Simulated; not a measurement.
**TiH: one candidate structure**

Aim: relax TiH from this start, VS type (Pnma, No. 62), and see where it ends.

Method: DFT PBE, scalar-relativistic, plane waves, PAW.

## 1. The system as given

It takes space group Pnma (No. 62, orthorhombic). Conventional cell: a = 5.114 Å, b = 2.892 Å, c = 5.089 Å, α = 90.00°, β = 90.00°, γ = 90.00°. Ti (site symmetry m) is surrounded by 6 H at 2.02 to 2.26 Å. H (site symmetry m) has 6 Ti at 2.02 to 2.26 Å as nearest neighbours.

Structure file:

```xyz
8
Lattice="5.1144 0.0000 0.0000 0.0000 2.8918 0.0000 0.0000 0.0000 5.0891" Properties=species:S:1:pos:R:3 pbc="T T T"
Ti    0.0511    0.7230    4.1222
Ti    2.5061    2.1689    1.5776
Ti    2.6084    0.7230    3.5115
Ti    5.0633    2.1689    0.9669
H     1.1252    0.7230    2.1374
H     1.4320    2.1689    4.6820
H     3.6824    0.7230    0.4071
H     3.9892    2.1689    2.9517
```

This is candidate A: VS type (Pnma, No. 62).

## 2. Quick check of gap, pressure and forces (candidate A)

input.yaml reads:

```yaml
crystal:
  lattice:
    - [5.11441586, 0.0, 0.0]
    - [0.0, 2.8918203786, 0.0]
    - [0.0, 0.0, 5.0890796693]
  atoms:
    - { symbol: Ti, position: [0.01, 0.25, 0.81] }
    - { symbol: Ti, position: [0.49, 0.75, 0.31] }
    - { symbol: Ti, position: [0.51, 0.25, 0.69] }
    - { symbol: Ti, position: [0.99, 0.75, 0.19] }
    - { symbol: H, position: [0.22, 0.25, 0.42] }
    - { symbol: H, position: [0.28, 0.75, 0.92] }
    - { symbol: H, position: [0.72, 0.25, 0.08] }
    - { symbol: H, position: [0.78, 0.75, 0.58] }
basis:
  ecutwfc: 420
kpoints:
  mp_grid: { grid: [4, 6, 4] }
hamiltonian:
  xc: pbe
scf:
  occupations: { method: gaussian, width: 0.1 }
  lower_state_search: "off"
output:
  forces: true
  stress: true
  eigenvalues: true
```

Run with:

```console
$ dft run input.yaml --threads 1 --pin off --max-ram 2560MiB --backend cpu --events-out ev --progress --plain --runs-dir out
```

Log, shortened:

```text
Warning: RAYON_NUM_THREADS=1 ignored (pool sized by the plan → 1); use --threads N
[...]
Pseudopotentials: kind: paw
Pseudopotential: Ti, paw, valence charge 12, recommended cutoff 420 eV (normal), Ti.paw
Pseudopotential: H, paw, valence charge 1, recommended cutoff 420 eV (normal), H.paw
Functional definition: PBE
[...]
Crystal: 8 atoms, lattice volume = 75.267 Å³
Basis set: ecut = 420 eV, 1449 PW (Γ), exchange–correlation on 72×40×72 points (8 copies of the dense FFT grid, shifted against one another)
Bands: 34, of which v1, the nominal top of the filled ones, is band 26 counted from 1 (25 counted from 0)
Symmetry: 8 space group operations
Space group: Pnma (ITA 62), of the structure as read, at distance tolerance 4.2e-5 Å
[...]
Entropy (-TS):   -0.028855 eV (-3.607 meV/atom)
Fermi energy:    13.317387 eV
[...]
--- Forces (eV/Å), atoms counted from 1 ---
  atom   1  Ti     0.66936623     0.00000000    -4.66699435
  atom   2  Ti    -0.66936623     0.00000000    -4.66699435
  atom   3  Ti     0.66936623     0.00000000     4.66699435
  atom   4  Ti    -0.66936623     0.00000000     4.66699435
  atom   5  H      0.28566279     0.00000000    -0.08879174
  atom   6  H     -0.28566279     0.00000000    -0.08879174
  atom   7  H      0.28566279     0.00000000     0.08879174
  atom   8  H     -0.28566279     0.00000000     0.08879174
[...]
--- Stress (GPa, compression-positive) ---
        7.195769       0.000000       0.000000
        0.000000       5.297068       0.000000
        0.000000       0.000000      24.156995
  P = ⅓ Tr σ = 12.2166 GPa (122.166 kbar)
--- Band table (eV; the first three rows and the last of 36) ---
[...]
```

Run time: 4.6 s. Hardware: 1 thread of Arm Neoverse V2, shared host; peak memory 0.35 GiB.

The probe gives pressure 12.2 GPa, largest force 4.71 eV/Å, gap on this mesh none (metal). Stress or forces are large, so a loose relaxation on a coarse mesh comes first.

[end of part 1 of 3]
